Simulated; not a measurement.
# An O vacancy in rutile SnO2, 71 atoms, charge +2, part 2 of 2

PAW.

### Step 5. HSE06 single point

File in.yaml:

```yaml
crystal:
  lattice:
    - [9.538092, 0.000000, 0.000000]
    - [0.000000, 9.538092, 0.000000]
    - [0.000000, 0.000000, 9.636303]
  atoms:
    - { symbol: Sn, position: [0.994015, 0.001759, 0.001647] }
    - { symbol: Sn, position: [0.002755, 0.993949, 0.332805] }
    - { symbol: Sn, position: [0.999261, 0.997512, 0.667841] }
    - { symbol: Sn, position: [0.003250, 0.503579, 0.997871] }
    - { symbol: Sn, position: [0.003632, 0.501763, 0.332779] }
    - { symbol: Sn, position: [0.002410, 0.504260, 0.667303] }
    - { symbol: Sn, position: [0.503834, 0.002273, 0.002964] }
    - { symbol: Sn, position: [0.484833, 0.994077, 0.336119] }
    - { symbol: Sn, position: [0.502480, 0.003224, 0.667477] }
    - { symbol: Sn, position: [0.496094, 0.502865, 0.000128] }
    - { symbol: Sn, position: [0.504659, 0.481927, 0.326508] }
    - { symbol: Sn, position: [0.485882, 0.511181, 0.679383] }
    - { symbol: Sn, position: [0.245814, 0.249938, 0.165401] }
    - { symbol: Sn, position: [0.246617, 0.249594, 0.499320] }
    - { symbol: Sn, position: [0.248960, 0.248301, 0.833480] }
    - { symbol: Sn, position: [0.249680, 0.746222, 0.165937] }
    - { symbol: Sn, position: [0.250627, 0.746104, 0.501652] }
    - { symbol: Sn, position: [0.249759, 0.760239, 0.835503] }
    - { symbol: Sn, position: [0.759846, 0.264432, 0.162890] }
    - { symbol: Sn, position: [0.768331, 0.250160, 0.506433] }
    - { symbol: Sn, position: [0.746482, 0.251603, 0.834483] }
    - { symbol: Sn, position: [0.748434, 0.747018, 0.168272] }
    - { symbol: Sn, position: [0.749433, 0.748852, 0.499120] }
    - { symbol: Sn, position: [0.749580, 0.750541, 0.834151] }
    - { symbol: O, position: [0.149988, 0.151817, 0.000611] }
    - { symbol: O, position: [0.151919, 0.150032, 0.332632] }
    - { symbol: O, position: [0.150812, 0.153687, 0.666488] }
    - { symbol: O, position: [0.153846, 0.656708, 0.998651] }
    - { symbol: O, position: [0.155348, 0.652055, 0.335139] }
    - { symbol: O, position: [0.161015, 0.651400, 0.668550] }
    - { symbol: O, position: [0.655029, 0.157560, 0.005393] }
    - { symbol: O, position: [0.601257, 0.281232, 0.389560] }
    - { symbol: O, position: [0.652523, 0.159858, 0.666120] }
    - { symbol: O, position: [0.648315, 0.658224, 0.000038] }
    - { symbol: O, position: [0.654517, 0.640907, 0.336934] }
    - { symbol: O, position: [0.650518, 0.649405, 0.664386] }
    - { symbol: O, position: [0.346369, 0.345198, 0.999424] }
    - { symbol: O, position: [0.335510, 0.351029, 0.331921] }
    - { symbol: O, position: [0.353060, 0.343403, 0.664292] }
    - { symbol: O, position: [0.349773, 0.849866, 0.004784] }
    - { symbol: O, position: [0.345341, 0.838624, 0.334966] }
    - { symbol: O, position: [0.355607, 0.841197, 0.664424] }
    - { symbol: O, position: [0.851746, 0.349153, 0.994145] }
    - { symbol: O, position: [0.862278, 0.338336, 0.333280] }
    - { symbol: O, position: [0.840628, 0.357384, 0.668743] }
    - { symbol: O, position: [0.844394, 0.847272, 0.002101] }
    - { symbol: O, position: [0.847843, 0.841841, 0.333358] }
    - { symbol: O, position: [0.844346, 0.845439, 0.666179] }
    - { symbol: O, position: [0.096737, 0.405110, 0.164063] }
    - { symbol: O, position: [0.095031, 0.402635, 0.502169] }
    - { symbol: O, position: [0.098825, 0.404531, 0.831316] }
    - { symbol: O, position: [0.096518, 0.902579, 0.165112] }
    - { symbol: O, position: [0.097811, 0.900740, 0.502268] }
    - { symbol: O, position: [0.094800, 0.905621, 0.834829] }
    - { symbol: O, position: [0.604663, 0.408212, 0.153707] }
    - { symbol: O, position: [0.593266, 0.407577, 0.831560] }
    - { symbol: O, position: [0.601151, 0.911452, 0.176017] }
    - { symbol: O, position: [0.604231, 0.915406, 0.494996] }
    - { symbol: O, position: [0.599064, 0.906460, 0.833821] }
    - { symbol: O, position: [0.408873, 0.103258, 0.171546] }
    - { symbol: O, position: [0.395961, 0.091757, 0.501392] }
    - { symbol: O, position: [0.403243, 0.095710, 0.834895] }
    - { symbol: O, position: [0.403663, 0.593080, 0.169582] }
    - { symbol: O, position: [0.415351, 0.581100, 0.496380] }
    - { symbol: O, position: [0.396641, 0.603367, 0.840757] }
    - { symbol: O, position: [0.892818, 0.094571, 0.173149] }
    - { symbol: O, position: [0.899517, 0.088420, 0.497997] }
    - { symbol: O, position: [0.900218, 0.097855, 0.831804] }
    - { symbol: O, position: [0.901553, 0.593885, 0.166163] }
    - { symbol: O, position: [0.903227, 0.595663, 0.499892] }
    - { symbol: O, position: [0.905055, 0.600645, 0.832705] }
  symmetry: { detect: false }
kpoints:
  mp_grid: { grid: [1, 1, 1], shift: [0.25, 0.25, 0.25] }
hamiltonian:
  xc: hse06
total_charge: 2
scf:
  occupations: { method: fermi_dirac, width: 0.01 }
output:
  forces: true
  eigenvalues: true
  populations: true
  charged_corrections: { epsilon: 12 }
  eigenstates: { kpoints: [[0.25, 0.25, 0.25]], e_range: [-6.0, 6.0], localisation: true }
```

Run with:

```bash
$ dft run in.yaml --threads 8 --pin off --max-ram 118750MiB --runs-dir r --events-out ev --progress --plain --backend cuda --devices 0,
```

The log of this run was not kept. Its report gave:

```tsv
item	value
plane waves	17113
k points	1
bands	379
electrons	616
SCF iterations	21
outer exchange loops	3
free energy (eV)	-171356.9651
E at zero smearing (eV)	-171356.9651
Fermi energy (eV)	9.433
largest force (eV/Å)	0.460 on atom 32
monopole term (eV)	0.711
```

Run time: 27 s. Hardware: 1 × NVIDIA GB300 Max-Q with 8 threads of Arm Neoverse-V2, shared host; peak host memory 3.6 GiB.

At the single k point (¼, ¼, ¼) the filled levels end at 7.666 eV and the empty ones begin at 11.201 eV, a spacing of 3.54 eV.

Frontier states and how far they spread:

```tsv
level (eV)	spin	filling	atoms sharing it	main element	its share	largest atom
-0.42	both	2.00	29.9	O	0.97	–
-0.40	both	2.00	34.6	O	0.96	–
-0.38	both	2.00	34.9	O	0.96	–
-0.34	both	2.00	32.8	O	0.98	–
-0.30	both	2.00	29.2	O	0.97	–
-0.14	both	2.00	11.4	O	0.97	O32 (0.25)
0.00	both	2.00	18.6	O	0.98	O32 (0.17)
3.54	both	0.00	50.3	O	0.58	–
```

### Step 6. Summary of results

What follows sums up all 2 parts.

| level | time | top filled to lowest empty (eV) |
| --- | --- | --- |
| PBEsol, relaxation | 6.6 s (GPU) | 1.84 |
| HSE06 | 26 s (GPU) | 3.50 |
| HSE06, at the band's top | 27 s (GPU) | 3.54 |

| quantity | value |
| --- | --- |
| relaxation | 6 recorded steps, 2.27 eV gained |
| largest shift | 0.25 Å (Sn12) |
| barrier forwards, backwards | 1.26, 1.27 eV |
| jump | O by 2.74 Å |
| band iterations | 7 |
| top less start by HSE06 | 1.45 eV |

**Reading.** The relaxation lowers the energy by 2.27 eV; the largest shift is 0.25 Å (Sn12). The PBEsol barrier is 1.26 eV forwards and 1.27 eV back, about 49 times kT at 300 K, without charge corrections. The cell's size and k points aren't converged for it. The top is a first-order saddle. On the same two geometries HSE06 gives 1.45 eV. At the same k points, PBEsol gives a spacing 1.66 eV smaller than the 3.50 eV of HSE06. In a defect cell this spacing can involve defect levels, so it need not be the gap.
